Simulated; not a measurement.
# SrCd: what a guessed cell relaxes into, part 2 of 3

Where does this trial cell of SrCd go when cell and atoms are let free?

DFT PBE, scalar-relativistic, plane waves, PAW. Earlier steps stand in the parts before.

## (3) Rough relaxation on the coarse mesh

File input.yaml:

```yaml
crystal:
  lattice:
    - [0.0, 2.90544265, 2.90544265]
    - [2.90544265, 0.0, 2.90544265]
    - [2.90544265, 2.90544265, 0.0]
  atoms:
    - { symbol: Sr, position: [0.0, 0.0, 0.0] }
    - { symbol: Cd, position: [0.5, 0.5, 0.5] }
basis:
  ecutwfc: 420
kpoints:
  mp_grid: { grid: [6, 6, 6] }
hamiltonian:
  xc: pbe
scf:
  occupations: { method: gaussian, width: 0.1 }
  lower_state_search: "off"
output:
  forces: true
  stress: true
  eigenvalues: true
relax:
  adjacent_minimum: "off"
  f_tol: 0.04
  max_steps: 70
  cell: { stress_tol: 0.4 }
```

The run is started by

```sh
$ dft run input.yaml --threads 1 --pin off --max-ram 2048MiB --backend cpu --events-out ev --progress --plain --runs-dir out
```

The log of the run:

```text
Warning: RAYON_NUM_THREADS=1 ignored (pool sized by the plan → 1); use --threads N
Engine: dft, aarch64-unknown-linux-gnu
[... 4 set-up lines as earlier in the session ...]
  parameter kappa = 0.804
  parameter beta = 0.06672455060314922
  exchange = pbe_x(kappa = kappa, mu = beta*pi^2/3)
  correlation = pbe_c(beta = beta)
Crystal: 2 atoms, lattice volume = 49.053 Å³
Basis set: ecut = 420 eV, 941 PW (Γ), exchange–correlation on 60×60×60 points (8 copies of the dense FFT grid, shifted against one another)
Bands: 19, of which v1, the nominal top of the filled ones, is band 15 counted from 1 (14 counted from 0)
[... 2 set-up lines as earlier in the session ...]
k-points: 16 of 216
Non-local potential: Sr, projectors of the file, l = 0: 3, l = 1: 2, l = 2: 2
Non-local potential: Cd, projectors of the file, l = 0: 3, l = 1: 2, l = 2: 2, l = 3: 1
PAW form: soft (Blöchl's): semilocal exchange-correlation on the pseudo side does not see the compensation charge
PAW one-centre angular grid: Sr, 110 points (default); XC on 64 Gauss nodes
PAW one-centre angular grid: Cd, 590 points (default); XC on 64 Gauss nodes
Initial density: superposition of atomic densities (neutral atoms: chi_scale 0, normalization atom), corrected by the library's trained network
Initial wavefunctions: pseudopotential atomic-orbital guess
Functional: x = pbe(κ = 0.804, μ = 0.2195149727645171), c = pbe(β = 0.06672455060314922)
SCF iter   1: F=—  HF=-11797.356827 eV  |F-HF|=—  |Δ(HF+E_count)|=         —  Δρ=3.08e-3  dr2=5.83e-3  ethr=1.77e-3  ⟨swp⟩=6.3  Hψ=1661  notcnv=0
preconditioner: auto → none  [insulator: Δε(μ)=0.131 eV  Ē_g=13.430 eV  σ=0.100 eV  W_gap=0.55  n_scr=14 (ndim 8)  ℏωp=23.7 eV  f_vac=0.000  D(μ)=1.41/eV (n_scr^D=14)  ε∞_Penn≈4.1]
SCF iter   2: F=—  HF=-11797.357054 eV  |F-HF|=—  |Δ(HF+E_count)|=   2.27e-4  Δρ=2.01e-3  dr2=1.36e-3  ethr=1.94e-5  ⟨swp⟩=2.7  Hψ=640  notcnv=0
SCF iter   3: F=—  HF=-11797.356759 eV  |F-HF|=—  |Δ(HF+E_count)|=   2.95e-4  Δρ=5.37e-4  dr2=1.26e-4  ethr=4.53e-6  ⟨swp⟩=2.3  Hψ=537  notcnv=0  defer=2
SCF iter   4: F=—  HF=-11797.356762 eV  |F-HF|=—  |Δ(HF+E_count)|=   2.71e-6  Δρ=1.81e-4  dr2=1.28e-5  ethr=4.20e-7  ⟨swp⟩=2.6  Hψ=399  notcnv=0  defer=2
SCF iter   5: F=—  HF=-11797.356744 eV  |F-HF|=—  |Δ(HF+E_count)|=   1.79e-5  Δρ=2.49e-5  dr2=1.88e-7  ethr=4.28e-8  ⟨swp⟩=2.0  Hψ=401  notcnv=0  defer=2
SCF iter   6: F=-11797.356744 eV  HF=-11797.356744 eV  |F-HF|=6.35e-10  |Δ(HF+E_count)|=   1.21e-7  Δρ=2.62e-6  dr2=2.22e-9  ethr=3.33e-10  ⟨swp⟩=7.1  Hψ=1462  notcnv=0
SCF 1 converged in 6 iterations: F = -11797.356744 eV  dr2 = 2.22e-9
relax step   1: F+E_penalty+E_count = -11797.35674445 eV  Δ(F+E_penalty+E_count) = +0.000e0 eV  max|allowed force component| = 4.720e-29 eV/Å  Δτ_max = 0.0000 Å  P = +26.299 GPa  Ω = 49.053 Å³  (6 SCF iters, dr2 threshold 1.00e-7 eV, accepted)
Crystal: 2 atoms, lattice volume = 56.583 Å³
Basis set: ecut = 420 eV, 1067 PW (Γ), exchange–correlation on 60×60×60 points (8 copies of the dense FFT grid, shifted against one another)
Initial density: handed on by an earlier stage of this run
Initial wavefunctions: those handed on with the density
iter 1 solved again at ethr=2.78e-4 eV; its pass at ethr=3.10e-3 eV (dr2=8.34e-2 eV) is discarded
SCF iter   1: F=—  HF=-11798.298540 eV  |F-HF|=—  |Δ(HF+E_count)|=         —  Δρ=9.44e-3  dr2=8.52e-2  ethr=2.78e-4  ⟨swp⟩=1.0  Hψ=1960  notcnv=0
preconditioner: auto → none  [insulator: Δε(μ)=0.160 eV  Ē_g=13.273 eV  σ=0.100 eV  W_gap=0.60  n_scr=14 (ndim 8)  ℏωp=22.1 eV  f_vac=0.000  D(μ)=1.38/eV (n_scr^D=14)  ε∞_Penn≈3.8]
SCF iter   2: F=—  HF=-11798.269884 eV  |F-HF|=—  |Δ(HF+E_count)|=   2.87e-2  Δρ=6.06e-3  dr2=1.14e-2  ethr=2.78e-4  ⟨swp⟩=2.2  Hψ=504  notcnv=0
SCF iter   3: F=—  HF=-11798.266057 eV  |F-HF|=—  |Δ(HF+E_count)|=   3.83e-3  Δρ=1.39e-3  dr2=6.75e-4  ethr=3.80e-5  ⟨swp⟩=2.1  Hψ=547  notcnv=0
SCF iter   4: F=—  HF=-11798.265816 eV  |F-HF|=—  |Δ(HF+E_count)|=   2.41e-4  Δρ=2.01e-4  dr2=1.05e-5  ethr=2.25e-6  ⟨swp⟩=2.7  Hψ=497  notcnv=0
SCF iter   5: F=—  HF=-11798.265792 eV  |F-HF|=—  |Δ(HF+E_count)|=   2.46e-5  Δρ=4.77e-5  dr2=8.43e-7  ethr=3.49e-8  ⟨swp⟩=2.6  Hψ=509  notcnv=0
SCF iter   6: F=-11798.265792 eV  HF=-11798.265792 eV  |F-HF|=1.35e-9  |Δ(HF+E_count)|=   6.94e-7  Δρ=2.96e-6  dr2=4.28e-9  ethr=6.67e-10  ⟨swp⟩=7.1  Hψ=1426  notcnv=0
SCF 2 converged in 6 iterations: F = -11798.265792 eV  dr2 = 4.28e-9
relax step   2: F+E_penalty+E_count = -11798.26579229 eV  Δ(F+E_penalty+E_count) = -9.090e-1 eV  max|allowed force component| = 2.582e-28 eV/Å  Δτ_max = 0.0000 Å  P = +13.701 GPa  Ω = 56.583 Å³  energy of the carried Pulay correction = -1.330e-3 eV  (6 SCF iters, dr2 threshold 2.00e-7 eV, accepted)
Crystal: 2 atoms, lattice volume = 64.846 Å³
Basis set: ecut = 420 eV, 1243 PW (Γ), exchange–correlation on 60×60×60 points (8 copies of the dense FFT grid, shifted against one another)
iter 1 solved again at ethr=2.36e-4 eV; its pass at ethr=3.10e-3 eV (dr2=7.09e-2 eV) is discarded
SCF iter   1: F=—  HF=-11798.781844 eV  |F-HF|=—  |Δ(HF+E_count)|=         —  Δρ=7.76e-3  dr2=7.25e-2  ethr=2.36e-4  ⟨swp⟩=1.0  Hψ=1917  notcnv=0
preconditioner: auto → none  [insulator: Δε(μ)=0.166 eV  Ē_g=12.995 eV  σ=0.100 eV  W_gap=0.61  n_scr=14 (ndim 8)  ℏωp=20.6 eV  f_vac=0.000  D(μ)=1.42/eV (n_scr^D=14)  ε∞_Penn≈3.5]
SCF iter   2: F=—  HF=-11798.756579 eV  |F-HF|=—  |Δ(HF+E_count)|=   2.53e-2  Δρ=5.02e-3  dr2=8.99e-3  ethr=2.36e-4  ⟨swp⟩=2.3  Hψ=499  notcnv=0
SCF iter   3: F=—  HF=-11798.753486 eV  |F-HF|=—  |Δ(HF+E_count)|=   3.09e-3  Δρ=1.13e-3  dr2=5.65e-4  ethr=3.00e-5  ⟨swp⟩=2.0  Hψ=528  notcnv=0
SCF iter   4: F=—  HF=-11798.753277 eV  |F-HF|=—  |Δ(HF+E_count)|=   2.08e-4  Δρ=1.94e-4  dr2=1.13e-5  ethr=1.88e-6  ⟨swp⟩=2.8  Hψ=514  notcnv=0
SCF iter   5: F=—  HF=-11798.753268 eV  |F-HF|=—  |Δ(HF+E_count)|=   9.80e-6  Δρ=4.26e-5  dr2=7.83e-7  ethr=3.77e-8  ⟨swp⟩=2.8  Hψ=529  notcnv=0
SCF iter   6: F=-11798.753268 eV  HF=-11798.753268 eV  |F-HF|=1.53e-9  |Δ(HF+E_count)|=   5.80e-7  Δρ=1.86e-6  dr2=1.36e-9  ethr=6.67e-10  ⟨swp⟩=7.1  Hψ=1451  notcnv=0
SCF 3 converged in 6 iterations: F = -11798.753268 eV  dr2 = 1.36e-9
relax step   3: F+E_penalty+E_count = -11798.75326827 eV  Δ(F+E_penalty+E_count) = -4.875e-1 eV  max|allowed force component| = 2.991e-29 eV/Å  Δτ_max = 0.0000 Å  P = +5.947 GPa  Ω = 64.846 Å³  energy of the carried Pulay correction = -2.590e-3 eV  (6 SCF iters, dr2 threshold 2.00e-7 eV, accepted)
Crystal: 2 atoms, lattice volume = 72.995 Å³
Basis set: ecut = 420 eV, 1411 PW (Γ), exchange–correlation on 60×60×60 points (8 copies of the dense FFT grid, shifted against one another)
iter 1 solved again at ethr=1.53e-4 eV; its pass at ethr=3.10e-3 eV (dr2=4.58e-2 eV) is discarded
SCF iter   1: F=—  HF=-11798.942327 eV  |F-HF|=—  |Δ(HF+E_count)|=         —  Δρ=5.65e-3  dr2=4.90e-2  ethr=1.53e-4  ⟨swp⟩=1.1  Hψ=1850  notcnv=0
preconditioner: auto → none  [insulator: Δε(μ)=0.162 eV  Ē_g=12.764 eV  σ=0.100 eV  W_gap=0.61  n_scr=14 (ndim 8)  ℏωp=19.4 eV  f_vac=0.000  D(μ)=1.42/eV (n_scr^D=8)  ε∞_Penn≈3.3]
SCF iter   2: F=—  HF=-11798.924406 eV  |F-HF|=—  |Δ(HF+E_count)|=   1.79e-2  Δρ=3.73e-3  dr2=5.33e-3  ethr=1.53e-4  ⟨swp⟩=2.4  Hψ=485  notcnv=0
SCF iter   3: F=—  HF=-11798.922443 eV  |F-HF|=—  |Δ(HF+E_count)|=   1.96e-3  Δρ=8.89e-4  dr2=4.03e-4  ethr=1.78e-5  ⟨swp⟩=2.1  Hψ=520  notcnv=0
SCF iter   4: F=—  HF=-11798.922284 eV  |F-HF|=—  |Δ(HF+E_count)|=   1.59e-4  Δρ=1.92e-4  dr2=1.21e-5  ethr=1.34e-6  ⟨swp⟩=2.9  Hψ=515  notcnv=0
SCF iter   5: F=—  HF=-11798.922299 eV  |F-HF|=—  |Δ(HF+E_count)|=   1.43e-5  Δρ=4.01e-5  dr2=6.24e-7  ethr=4.03e-8  ⟨swp⟩=2.9  Hψ=526  notcnv=0
SCF iter   6: F=-11798.922299 eV  HF=-11798.922299 eV  |F-HF|=1.89e-9  |Δ(HF+E_count)|=   4.41e-7  Δρ=2.02e-6  dr2=1.19e-9  ethr=6.67e-10  ⟨swp⟩=7.0  Hψ=1365  notcnv=0
SCF 4 converged in 6 iterations: F = -11798.922299 eV  dr2 = 1.19e-9
relax step   4: F+E_penalty+E_count = -11798.92229915 eV  Δ(F+E_penalty+E_count) = -1.690e-1 eV  max|allowed force component| = 1.909e-28 eV/Å  Δτ_max = 0.0000 Å  P = +0.989 GPa  Ω = 72.995 Å³  energy of the carried Pulay correction = -3.668e-3 eV  (6 SCF iters, dr2 threshold 2.00e-7 eV, accepted)
Crystal: 2 atoms, lattice volume = 74.871 Å³
Basis set: ecut = 420 eV, 1459 PW (Γ), exchange–correlation on 60×60×60 points (8 copies of the dense FFT grid, shifted against one another)
iter 1 solved again at ethr=5.84e-6 eV; its pass at ethr=3.10e-3 eV (dr2=1.75e-3 eV) is discarded
SCF iter   1: F=—  HF=-11798.928638 eV  |F-HF|=—  |Δ(HF+E_count)|=         —  Δρ=1.10e-3  dr2=1.97e-3  ethr=5.84e-6  ⟨swp⟩=1.6  Hψ=1749  notcnv=0
preconditioner: auto → none  [insulator: Δε(μ)=0.156 eV  Ē_g=12.588 eV  σ=0.100 eV  W_gap=0.60  n_scr=14 (ndim 8)  ℏωp=19.2 eV  f_vac=0.000  D(μ)=1.49/eV (n_scr^D=14)  ε∞_Penn≈3.3]
SCF iter   2: F=—  HF=-11798.927912 eV  |F-HF|=—  |Δ(HF+E_count)|=   7.26e-4  Δρ=7.36e-4  dr2=1.99e-4  ethr=5.84e-6  ⟨swp⟩=2.0  Hψ=414  notcnv=0
SCF iter   3: F=—  HF=-11798.927841 eV  |F-HF|=—  |Δ(HF+E_count)|=   7.10e-5  Δρ=1.85e-4  dr2=1.74e-5  ethr=6.64e-7  ⟨swp⟩=2.1  Hψ=514  notcnv=0
SCF iter   4: F=—  HF=-11798.927835 eV  |F-HF|=—  |Δ(HF+E_count)|=   6.23e-6  Δρ=5.08e-5  dr2=8.75e-7  ethr=5.82e-8  ⟨swp⟩=2.4  Hψ=372  notcnv=0
SCF iter   5: F=-11798.927835 eV  HF=-11798.927835 eV  |F-HF|=1.84e-8  |Δ(HF+E_count)|=   4.32e-8  Δρ=9.55e-6  dr2=2.77e-8  ethr=6.67e-10  ⟨swp⟩=6.8  Hψ=1419  notcnv=0
SCF 5 converged in 5 iterations: F = -11798.927835 eV  dr2 = 2.77e-8
relax step   5: F+E_penalty+E_count = -11798.92783521 eV  Δ(F+E_penalty+E_count) = -5.536e-3 eV  max|allowed force component| = 1.036e-28 eV/Å  Δτ_max = 0.0000 Å  P = -0.000 GPa  Ω = 74.871 Å³  energy of the carried Pulay correction = -3.897e-3 eV  (5 SCF iters, dr2 threshold 2.00e-7 eV, accepted)
Basis set: ecut = 420 eV, 1459 PW (Γ), exchange–correlation on 64×64×64 points (8 copies of the dense FFT grid, shifted against one another)
Initial wavefunctions: pseudopotential atomic-orbital guess (no wavefunctions were taken with the density)
iter 1 solved again at ethr=2.75e-6 eV; its pass at ethr=3.10e-3 eV (dr2=8.26e-4 eV) is discarded
SCF iter   1: F=—  HF=-11798.974748 eV  |F-HF|=—  |Δ(HF+E_count)|=         —  Δρ=1.74e-3  dr2=6.38e-4  ethr=2.75e-6  ⟨swp⟩=3.1  Hψ=2426  notcnv=0
preconditioner: auto → none  [insulator: Δε(μ)=0.154 eV  Ē_g=12.554 eV  σ=0.100 eV  W_gap=0.60  n_scr=14 (ndim 8)  ℏωp=19.2 eV  f_vac=0.000  D(μ)=1.51/eV (n_scr^D=14)  ε∞_Penn≈3.3]
SCF iter   2: F=—  HF=-11798.974567 eV  |F-HF|=—  |Δ(HF+E_count)|=   1.82e-4  Δρ=6.35e-4  dr2=1.84e-4  ethr=2.13e-6  ⟨swp⟩=2.0  Hψ=528  notcnv=0
SCF iter   3: F=—  HF=-11798.974569 eV  |F-HF|=—  |Δ(HF+E_count)|=   2.69e-6  Δρ=3.12e-4  dr2=1.51e-5  ethr=6.13e-7  ⟨swp⟩=2.0  Hψ=414  notcnv=0
SCF iter   4: F=—  HF=-11798.974605 eV  |F-HF|=—  |Δ(HF+E_count)|=   3.53e-5  Δρ=4.69e-5  dr2=6.86e-7  ethr=5.04e-8  ⟨swp⟩=2.0  Hψ=542  notcnv=0
SCF iter   5: F=—  HF=-11798.974591 eV  |F-HF|=—  |Δ(HF+E_count)|=   1.32e-5  Δρ=5.15e-6  dr2=6.40e-9  ethr=2.29e-9  ⟨swp⟩=2.0  Hψ=414  notcnv=0
SCF iter   6: F=-11798.974591 eV  HF=-11798.974591 eV  |F-HF|=1.04e-9  |Δ(HF+E_count)|=   1.46e-8  Δρ=1.19e-6  dr2=4.71e-10  ethr=4.27e-12  ⟨swp⟩=6.1  Hψ=1254  notcnv=0
SCF 6 converged in 6 iterations: F = -11798.974591 eV  dr2 = 4.71e-10
relax step   6: F+E_penalty+E_count = -11798.97459145 eV  Δ(F+E_penalty+E_count) = -4.676e-2 eV  max|allowed force component| = 1.888e-28 eV/Å  Δτ_max = 0.0000 Å  P = +1.313 GPa  Ω = 74.871 Å³  stress off target by 1.31e0 GPa  SCF on the basis re-selected at this cell (its energy is not comparable with the rows above)  (6 SCF iters)
basis re-selected at this cell: Δ(F+E_penalty+E_count) = -4.676e-2 eV, ΔP = +1.314 GPa vs the last step (what re-selecting the basis moved, of the pressure what is left beyond the Pulay correction that the steps carried, after the strain that the cell walked since its last selection, with what the two solves' SCF thresholds leave and, on support functions, any second-order correction that the steps lacked; it is no measure of the basis error at this ecutwfc). The dense FFT grid was sized anew with the basis: this SCF ran on 32×32×32 points, the steps before it on 30×30×30, so part of this shift can come from that change (see relax.cell in the input reference). This SCF's stress stands 1.31e0 GPa from its target on what of the cell is left free (relax.cell.stress_tol is 4.00e-1 GPa) and its largest allowed force component is 1.89e-28 eV/Å (relax.f_tol is 4.00e-2 eV/Å): not within both, so this SCF does not close the relaxation
Crystal: 2 atoms, lattice volume = 77.453 Å³
iter 1 solved again at ethr=1.20e-5 eV; its pass at ethr=3.10e-3 eV (dr2=3.59e-3 eV) is discarded
SCF iter   1: F=—  HF=-11798.990391 eV  |F-HF|=—  |Δ(HF+E_count)|=         —  Δρ=1.55e-3  dr2=3.83e-3  ethr=1.20e-5  ⟨swp⟩=1.1  Hψ=1764  notcnv=0
preconditioner: auto → none  [insulator: Δε(μ)=0.154 eV  Ē_g=12.544 eV  σ=0.100 eV  W_gap=0.60  n_scr=14 (ndim 8)  ℏωp=18.9 eV  f_vac=0.000  D(μ)=1.46/eV (n_scr^D=8)  ε∞_Penn≈3.3]
SCF iter   2: F=—  HF=-11798.989028 eV  |F-HF|=—  |Δ(HF+E_count)|=   1.36e-3  Δρ=9.99e-4  dr2=4.59e-4  ethr=1.20e-5  ⟨swp⟩=2.2  Hψ=446  notcnv=0
SCF iter   3: F=—  HF=-11798.988869 eV  |F-HF|=—  |Δ(HF+E_count)|=   1.59e-4  Δρ=2.05e-4  dr2=2.74e-5  ethr=1.53e-6  ⟨swp⟩=2.2  Hψ=488  notcnv=0
SCF iter   4: F=—  HF=-11798.988867 eV  |F-HF|=—  |Δ(HF+E_count)|=   1.92e-6  Δρ=4.20e-5  dr2=7.89e-7  ethr=9.12e-8  ⟨swp⟩=2.4  Hψ=403  notcnv=0
SCF iter   5: F=-11798.988867 eV  HF=-11798.988867 eV  |F-HF|=2.78e-8  |Δ(HF+E_count)|=   2.83e-7  Δρ=8.74e-6  dr2=4.15e-8  ethr=6.67e-10  ⟨swp⟩=7.1  Hψ=1455  notcnv=0
SCF 7 converged in 5 iterations: F = -11798.988867 eV  dr2 = 4.15e-8
relax step   7: F+E_penalty+E_count = -11798.98886690 eV  Δ(F+E_penalty+E_count) = -1.428e-2 eV  max|allowed force component| = 2.603e-29 eV/Å  Δτ_max = 0.0000 Å  P = +0.521 GPa  Ω = 77.453 Å³  energy of the carried Pulay correction = -3.173e-4 eV  (5 SCF iters, dr2 threshold 2.00e-7 eV, accepted)
Crystal: 2 atoms, lattice volume = 79.300 Å³
Basis set: ecut = 420 eV, 1471 PW (Γ), exchange–correlation on 64×64×64 points (8 copies of the dense FFT grid, shifted against one another)
iter 1 solved again at ethr=6.01e-6 eV; its pass at ethr=3.10e-3 eV (dr2=1.80e-3 eV) is discarded
SCF iter   1: F=—  HF=-11798.992518 eV  |F-HF|=—  |Δ(HF+E_count)|=         —  Δρ=1.04e-3  dr2=1.80e-3  ethr=6.01e-6  ⟨swp⟩=1.9  Hψ=1765  notcnv=0
preconditioner: auto → none  [insulator: Δε(μ)=0.153 eV  Ē_g=12.495 eV  σ=0.100 eV  W_gap=0.59  n_scr=14 (ndim 8)  ℏωp=18.6 eV  f_vac=0.000  D(μ)=1.45/eV (n_scr^D=8)  ε∞_Penn≈3.2]
SCF iter   2: F=—  HF=-11798.991871 eV  |F-HF|=—  |Δ(HF+E_count)|=   6.47e-4  Δρ=6.74e-4  dr2=2.15e-4  ethr=6.01e-6  ⟨swp⟩=2.1  Hψ=422  notcnv=0
SCF iter   3: F=—  HF=-11798.991796 eV  |F-HF|=—  |Δ(HF+E_count)|=   7.44e-5  Δρ=1.37e-4  dr2=1.27e-5  ethr=7.16e-7  ⟨swp⟩=2.2  Hψ=479  notcnv=0
SCF iter   4: F=—  HF=-11798.991772 eV  |F-HF|=—  |Δ(HF+E_count)|=   2.44e-5  Δρ=2.97e-5  dr2=4.05e-7  ethr=4.24e-8  ⟨swp⟩=2.1  Hψ=352  notcnv=0
SCF iter   5: F=-11798.991772 eV  HF=-11798.991772 eV  |F-HF|=1.15e-8  |Δ(HF+E_count)|=   1.75e-7  Δρ=5.96e-6  dr2=1.93e-8  ethr=6.67e-10  ⟨swp⟩=6.9  Hψ=1434  notcnv=0
SCF 8 converged in 5 iterations: F = -11798.991772 eV  dr2 = 1.93e-8
relax step   8: F+E_penalty+E_count = -11798.99177212 eV  Δ(F+E_penalty+E_count) = -2.905e-3 eV  max|allowed force component| = 5.502e-29 eV/Å  Δτ_max = 0.0000 Å  P = +0.033 GPa  Ω = 79.300 Å³  energy of the carried Pulay correction = -5.449e-4 eV  (5 SCF iters, dr2 threshold 2.00e-7 eV, accepted)
Basis set: ecut = 420 eV, 1471 PW (Γ), exchange–correlation on 72×72×72 points (8 copies of the dense FFT grid, shifted against one another)
iter 1 solved again at ethr=9.96e-8 eV; its pass at ethr=3.10e-3 eV (dr2=2.99e-5 eV) is discarded
SCF iter   1: F=—  HF=-11798.992255 eV  |F-HF|=—  |Δ(HF+E_count)|=         —  Δρ=8.26e-5  dr2=9.68e-7  ethr=9.96e-8  ⟨swp⟩=4.3  Hψ=2666  notcnv=0
preconditioner: auto → none  [insulator: Δε(μ)=0.151 eV  Ē_g=12.462 eV  σ=0.100 eV  W_gap=0.59  n_scr=14 (ndim 8)  ℏωp=18.6 eV  f_vac=0.000  D(μ)=1.47/eV (n_scr^D=8)  ε∞_Penn≈3.2]
SCF iter   2: F=—  HF=-11798.992251 eV  |F-HF|=—  |Δ(HF+E_count)|=   3.51e-6  Δρ=3.63e-5  dr2=2.54e-7  ethr=3.23e-9  ⟨swp⟩=2.0  Hψ=525  notcnv=0
SCF iter   3: F=—  HF=-11798.992251 eV  |F-HF|=—  |Δ(HF+E_count)|=   1.94e-7  Δρ=1.45e-5  dr2=6.07e-8  ethr=8.48e-10  ⟨swp⟩=2.0  Hψ=414  notcnv=0
SCF iter   4: F=-11798.992251 eV  HF=-11798.992251 eV  |F-HF|=1.23e-9  |Δ(HF+E_count)|=   1.06e-8  Δρ=1.98e-6  dr2=8.24e-10  ethr=4.27e-12  ⟨swp⟩=5.1  Hψ=1709  notcnv=0
SCF 9 converged in 4 iterations: F = -11798.992251 eV  dr2 = 8.24e-10
relax step   9: F+E_penalty+E_count = -11798.99225128 eV  Δ(F+E_penalty+E_count) = -4.792e-4 eV  max|allowed force component| = 1.729e-29 eV/Å  Δτ_max = 0.0000 Å  P = +0.028 GPa  Ω = 79.300 Å³  stress off target by 2.81e-2 GPa  SCF on the basis re-selected at this cell (its energy is not comparable with the rows above)  (4 SCF iters)
basis re-selected at this cell: Δ(F+E_penalty+E_count) = -4.792e-4 eV, ΔP = -0.005 GPa vs the last step (what re-selecting the basis moved, of the pressure what is left beyond the Pulay correction that the steps carried, after the strain that the cell walked since its last selection, with what the two solves' SCF thresholds leave and, on support functions, any second-order correction that the steps lacked; it is no measure of the basis error at this ecutwfc). The dense FFT grid was sized anew with the basis: this SCF ran on 36×36×36 points, the steps before it on 32×32×32, so part of this shift can come from that change (see relax.cell in the input reference). This SCF's stress stands 2.81e-2 GPa from its target on what of the cell is left free (relax.cell.stress_tol is 4.00e-1 GPa) and its largest allowed force component is 1.73e-29 eV/Å (relax.f_tol is 4.00e-2 eV/Å): within both
SCF converged after 4 iterations
Free energy (F): -11798.992251 eV
Harris-Foulkes:  -11798.992251 eV  (|F-HF|=1.23e-9)
Internal energy: -11798.984900 eV  (E = F + TS)
E sigma→0 (E₀):  -11798.988576 eV
Entropy (-TS):   -0.007351 eV (-3.675 meV/atom)
Fermi energy:    7.103396 eV
--- Per-component energies (eV) ---
  E_band       = -655.976312
  E_kinetic    = 747.869013
  E_local      = -4872.813320  (includes V_loc(G=0)·N_el)
  E_nonlocal   = 233.187413
  E_hartree    = 2098.080420
  E_xc         = -348.846445
  E_vxc        = -381.978650  (∫ρ·V_xc dr)
  E_paw        = -6776.145460  (= ΣΔE_a)
  E_vpaw       = -578.401210  (= ΣTr[D̂ρ^β])
  E_aug_tail   = 0.000012  (compensation charges beyond the density's cutoff)
  E_ewald      = -2880.316533
  E_smearing   = -0.007351  (= −TS)
  E_closure    = -0.000000  (closes the sum)
  Σ components = -11798.992251   (vs F -11798.992251, Δ=0.00e0)
--- Forces (eV/Å), atoms counted from 1 ---
  atom   1  Sr    -0.00000000     0.00000000     0.00000000
  atom   2  Cd     0.00000000    -0.00000000     0.00000000
  max |Σ_I F_I| component: 3.27e-29 eV/Å
--- Stress (GPa, compression-positive) ---
        0.028086       0.000000       0.000000
        0.000000       0.028086       0.000000
        0.000000       0.000000       0.028086
  P = ⅓ Tr σ = 0.0281 GPa (0.281 kbar)
--- Band table (eV; the first three rows and the last of 16) ---
  k-point 0: bands = ["-95.8510", "-56.8939", "-56.8939", "-56.8939", "-29.1590", "-11.1328", "-11.1328", "-11.1328", "-1.7696", "-1.7696", "-1.7057", "-1.7057", "-1.7057", "1.7817", "9.5368", "9.5368", "9.5368", "10.5017", "10.5017"]
  k-point 1: bands = ["-95.8510", "-56.8939", "-56.8939", "-56.8939", "-29.1583", "-11.1496", "-11.1361", "-11.1361", "-1.7566", "-1.7566", "-1.7023", "-1.6970", "-1.6970", "2.0870", "8.3221", "9.0921", "9.0921", "10.0200", "10.0200"]
  k-point 2: bands = ["-95.8510", "-56.8939", "-56.8939", "-56.8939", "-29.1570", "-11.1829", "-11.1427", "-11.1427", "-1.7316", "-1.7316", "-1.6954", "-1.6780", "-1.6780", "2.9376", "6.4115", "8.2650", "8.2650", "10.5788", "10.5896"]
  k-point 15: bands = ["-95.8510", "-56.8939", "-56.8939", "-56.8939", "-29.1556", "-11.1815", "-11.1645", "-11.1596", "-1.7656", "-1.7285", "-1.7109", "-1.6678", "-1.6486", "3.7999", "6.5859", "7.2315", "7.6080", "10.0964", "11.0327"]
--- Relaxed structure (7 steps of the walk, 7 accepted, 2 SCFs on fresh bases) ---
  F+E_penalty+E_count = -11798.99225128 eV   max|allowed force component| = 1.729e-29 eV/Å   (the final SCF, on the basis selected at the relaxed cell)
  cell:  # Å, volume = 79.2999 Å³
    - [-5.557936288387008e-33, 3.409946498466872, 3.409946498466872]
    - [3.409946498466872, -1.7483495156571843e-33, 3.409946498466872]
    - [3.409946498466872, 3.409946498466872, -4.2108472940601204e-33]
  atoms:
    - { symbol: Sr, position: [1.0357339314264609e-35, -8.976360739074628e-36, -8.976360739243557e-36] }
    - { symbol: Cd, position: [0.5, 0.5, 0.5] }
```

Run time: 12 s. Hardware: 1 thread of Arm Neoverse V1, shared host; peak memory 0.33 GiB.

The steps of the relaxation:

```csv
step,energy from step 1 (eV/cell),largest force component (eV/Å),pressure (GPa),volume (Å³)
1,0.0000,0.0000,26.30,49.05
2,-0.9090,0.0000,13.70,56.58
3,-1.3965,0.0000,5.95,64.85
4,-1.5656,0.0000,0.99,72.99
5,-1.5711,0.0000,0.00,74.87
6,-1.6178,0.0000,1.31,74.87
7,-1.6321,0.0000,0.52,77.45
8,-1.6350,0.0000,0.03,79.30
9,-1.6355,0.0000,0.03,79.30
```

Step 1 is the start. Steps 6, 9 each repeat the geometry before them on a plane-wave basis chosen anew, so the energy can jump there without any move.

Lengths and angles in the start's conventional setting:

|  | before | after | change |
| --- | --- | --- | --- |
| a (Å) | 5.811 | 6.820 | +17.4 % |
| b (Å) | 5.811 | 6.820 | +17.4 % |
| c (Å) | 5.811 | 6.820 | +17.4 % |
| volume (Å³/atom) | 24.53 | 39.65 | +61.7 % |
| shortest distance (Å) | 2.905 | 3.410 | +17.4 % |
| space group (0.01 Å) | Fm-3m | Fm-3m | same |

The run keeps the 48 symmetry operations of the start, so it could not have lowered the symmetry.

(Part 2 of 3 ends here.)
